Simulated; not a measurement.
# AlFeSi63 (interstitial Fe in Si, next to Al, 64-site cell): the cost of one run

Program: an electronic-structure code. Level of theory: DFT PBE, scalar-relativistic, plane waves, PAW, and further levels as typed in the inputs. These are calculated values, not measurements.

1 further run of the same task is left out (for a known fault of the program).

## (1) The structure to begin with

It takes space group Cmm2 (No. 35, orthorhombic). Conventional cell: a = 15.361 Å, b = 15.361 Å, c = 10.862 Å, α = 90.00°, β = 90.00°, γ = 90.00°. Fe (site symmetry mm2) has 9 Si at 2.35 to 2.72 Å and 1 Al at 2.72 Å as nearest neighbours. Si (site symmetry m) has 1 Fe at 2.35 Å and 1 Al at 2.35 Å and 3 Si at 2.35 Å as nearest neighbours. Si (site symmetry m) is surrounded by 1 Fe at 2.35 Å and 4 Si at 2.35 Å. Al (site symmetry mm2) is surrounded by 4 Si at 2.35 Å. Around Si (site symmetry 1) lie 4 Si at 2.35 Å and 1 Fe at 2.72 Å. Around Si (site symmetry mm2) lie 4 Si at 2.35 Å and 1 Fe at 2.72 Å. Around Si (site symmetry m) lie 1 Al at 2.35 Å and 3 Si at 2.35 Å. Si (site symmetry 1) has 4 Si at 2.35 Å as nearest neighbours. Only part of the 27 independent sites is listed.

Coordinates:

```cif
data_structure
_symmetry_space_group_name_H-M 'P 1'
_symmetry_Int_Tables_number 1
_cell_length_a 10.8620
_cell_length_b 10.8620
_cell_length_c 10.8620
_cell_angle_alpha 90.000
_cell_angle_beta 90.000
_cell_angle_gamma 90.000
_cell_volume 1281.53
loop_
_atom_site_label
_atom_site_type_symbol
_atom_site_fract_x
_atom_site_fract_y
_atom_site_fract_z
_atom_site_occupancy
Fe1 Fe 0.25000 0.00000 0.00000 1
Si1 Si 0.12500 0.12500 0.12500 1
Si2 Si 0.12500 0.87500 0.87500 1
Si3 Si 0.37500 0.12500 0.87500 1
Si4 Si 0.37500 0.87500 0.12500 1
Al1 Al 0.00000 0.00000 0.00000 1
Si5 Si 0.25000 0.00000 0.25000 1
Si6 Si 0.25000 0.00000 0.75000 1
Si7 Si 0.25000 0.25000 0.00000 1
Si8 Si 0.25000 0.75000 0.00000 1
Si9 Si 0.50000 0.00000 0.00000 1
Si10 Si 0.87500 0.12500 0.87500 1
Si11 Si 0.87500 0.87500 0.12500 1
Si12 Si 0.12500 0.12500 0.62500 1
Si13 Si 0.12500 0.62500 0.12500 1
Si14 Si 0.62500 0.12500 0.12500 1
Si15 Si 0.12500 0.37500 0.87500 1
Si16 Si 0.12500 0.87500 0.37500 1
Si17 Si 0.62500 0.87500 0.87500 1
Si18 Si 0.37500 0.12500 0.37500 1
Si19 Si 0.37500 0.62500 0.87500 1
Si20 Si 0.37500 0.37500 0.12500 1
Si21 Si 0.37500 0.87500 0.62500 1
Si22 Si 0.00000 0.25000 0.25000 1
Si23 Si 0.00000 0.25000 0.75000 1
Si24 Si 0.00000 0.75000 0.25000 1
Si25 Si 0.00000 0.75000 0.75000 1
Si26 Si 0.50000 0.25000 0.25000 1
Si27 Si 0.50000 0.25000 0.75000 1
Si28 Si 0.50000 0.75000 0.25000 1
Si29 Si 0.50000 0.75000 0.75000 1
Si30 Si 0.87500 0.12500 0.37500 1
Si31 Si 0.87500 0.62500 0.87500 1
Si32 Si 0.87500 0.37500 0.12500 1
Si33 Si 0.87500 0.87500 0.62500 1
Si34 Si 0.12500 0.62500 0.62500 1
Si35 Si 0.62500 0.12500 0.62500 1
Si36 Si 0.62500 0.62500 0.12500 1
Si37 Si 0.12500 0.37500 0.37500 1
Si38 Si 0.62500 0.37500 0.87500 1
Si39 Si 0.62500 0.87500 0.37500 1
Si40 Si 0.37500 0.62500 0.37500 1
Si41 Si 0.37500 0.37500 0.62500 1
Si42 Si 0.75000 0.00000 0.25000 1
Si43 Si 0.75000 0.00000 0.75000 1
Si44 Si 0.75000 0.25000 0.00000 1
Si45 Si 0.75000 0.75000 0.00000 1
Si46 Si 0.00000 0.00000 0.50000 1
Si47 Si 0.00000 0.50000 0.00000 1
Si48 Si 0.25000 0.50000 0.25000 1
Si49 Si 0.25000 0.50000 0.75000 1
Si50 Si 0.25000 0.25000 0.50000 1
Si51 Si 0.25000 0.75000 0.50000 1
Si52 Si 0.50000 0.00000 0.50000 1
Si53 Si 0.50000 0.50000 0.00000 1
Si54 Si 0.87500 0.62500 0.37500 1
Si55 Si 0.87500 0.37500 0.62500 1
Si56 Si 0.62500 0.62500 0.62500 1
Si57 Si 0.62500 0.37500 0.37500 1
Si58 Si 0.75000 0.50000 0.25000 1
Si59 Si 0.75000 0.50000 0.75000 1
Si60 Si 0.75000 0.25000 0.50000 1
Si61 Si 0.75000 0.75000 0.50000 1
Si62 Si 0.00000 0.50000 0.50000 1
Si63 Si 0.50000 0.50000 0.50000 1
```

## (2) Relaxing the atoms: AlFeSi63 defect cell, total moment held at 3 μB

Contents of input.yaml:

```yaml
crystal:
  lattice:
    - [10.862, 0.0, 0.0]
    - [0.0, 10.862, 0.0]
    - [0.0, 0.0, 10.862]
  atoms:
    - { symbol: Fe, position: [0.25, 0.0, 0.0], spin: 3.0 }
    - { symbol: Si, position: [0.125, 0.125, 0.125] }
    - { symbol: Si, position: [0.125, 0.875, 0.875] }
    - { symbol: Si, position: [0.375, 0.125, 0.875] }
    - { symbol: Si, position: [0.375, 0.875, 0.125] }
    - { symbol: Al, position: [0.0, 0.0, 0.0] }
    - { symbol: Si, position: [0.25, 0.0, 0.25] }
    - { symbol: Si, position: [0.25, 0.0, 0.75] }
    - { symbol: Si, position: [0.25, 0.25, 0.0] }
    - { symbol: Si, position: [0.25, 0.75, 0.0] }
    - { symbol: Si, position: [0.5, 0.0, 0.0] }
    - { symbol: Si, position: [0.875, 0.125, 0.875] }
    - { symbol: Si, position: [0.875, 0.875, 0.125] }
    - { symbol: Si, position: [0.125, 0.125, 0.625] }
    - { symbol: Si, position: [0.125, 0.625, 0.125] }
    - { symbol: Si, position: [0.625, 0.125, 0.125] }
    - { symbol: Si, position: [0.125, 0.375, 0.875] }
    - { symbol: Si, position: [0.125, 0.875, 0.375] }
    - { symbol: Si, position: [0.625, 0.875, 0.875] }
    - { symbol: Si, position: [0.375, 0.125, 0.375] }
    - { symbol: Si, position: [0.375, 0.625, 0.875] }
    - { symbol: Si, position: [0.375, 0.375, 0.125] }
    - { symbol: Si, position: [0.375, 0.875, 0.625] }
    - { symbol: Si, position: [0.0, 0.25, 0.25] }
    - { symbol: Si, position: [0.0, 0.25, 0.75] }
    - { symbol: Si, position: [0.0, 0.75, 0.25] }
    - { symbol: Si, position: [0.0, 0.75, 0.75] }
    - { symbol: Si, position: [0.5, 0.25, 0.25] }
    - { symbol: Si, position: [0.5, 0.25, 0.75] }
    - { symbol: Si, position: [0.5, 0.75, 0.25] }
    - { symbol: Si, position: [0.5, 0.75, 0.75] }
    - { symbol: Si, position: [0.875, 0.125, 0.375] }
    - { symbol: Si, position: [0.875, 0.625, 0.875] }
    - { symbol: Si, position: [0.875, 0.375, 0.125] }
    - { symbol: Si, position: [0.875, 0.875, 0.625] }
    - { symbol: Si, position: [0.125, 0.625, 0.625] }
    - { symbol: Si, position: [0.625, 0.125, 0.625] }
    - { symbol: Si, position: [0.625, 0.625, 0.125] }
    - { symbol: Si, position: [0.125, 0.375, 0.375] }
    - { symbol: Si, position: [0.625, 0.375, 0.875] }
    - { symbol: Si, position: [0.625, 0.875, 0.375] }
    - { symbol: Si, position: [0.375, 0.625, 0.375] }
    - { symbol: Si, position: [0.375, 0.375, 0.625] }
    - { symbol: Si, position: [0.75, 0.0, 0.25] }
    - { symbol: Si, position: [0.75, 0.0, 0.75] }
    - { symbol: Si, position: [0.75, 0.25, 0.0] }
    - { symbol: Si, position: [0.75, 0.75, 0.0] }
    - { symbol: Si, position: [0.0, 0.0, 0.5] }
    - { symbol: Si, position: [0.0, 0.5, 0.0] }
    - { symbol: Si, position: [0.25, 0.5, 0.25] }
    - { symbol: Si, position: [0.25, 0.5, 0.75] }
    - { symbol: Si, position: [0.25, 0.25, 0.5] }
    - { symbol: Si, position: [0.25, 0.75, 0.5] }
    - { symbol: Si, position: [0.5, 0.0, 0.5] }
    - { symbol: Si, position: [0.5, 0.5, 0.0] }
    - { symbol: Si, position: [0.875, 0.625, 0.375] }
    - { symbol: Si, position: [0.875, 0.375, 0.625] }
    - { symbol: Si, position: [0.625, 0.625, 0.625] }
    - { symbol: Si, position: [0.625, 0.375, 0.375] }
    - { symbol: Si, position: [0.75, 0.5, 0.25] }
    - { symbol: Si, position: [0.75, 0.5, 0.75] }
    - { symbol: Si, position: [0.75, 0.25, 0.5] }
    - { symbol: Si, position: [0.75, 0.75, 0.5] }
    - { symbol: Si, position: [0.0, 0.5, 0.5] }
    - { symbol: Si, position: [0.5, 0.5, 0.5] }
magnetization:
  spin_polarized: true
  initial_magnetization: 3
  spin_locking: { lock_magnetization: hard }
scf:
  occupations: { method: fixed }
output:
  forces: true
  stress: false
  eigenvalues: true
  efg: {}
kpoints:
  mp_grid: { grid: [2, 2, 2], shift: [0.5, 0.5, 0.5] }
hamiltonian:
  xc: pbe
relax:
  f_tol: 0.015
  max_steps: 60
```

Command:

```sh
$ dft run input.yaml --threads 8 --pin off --max-ram 18432MiB --backend cpu --events-out ev --progress --plain --runs-dir out
```

What time and memory should one allow on 8 threads of Intel Xeon Platinum 8175M at 2.50GHz (Skylake/Cascade Lake), shared host?

About 4.5 min, with a peak of 4.8 GiB.
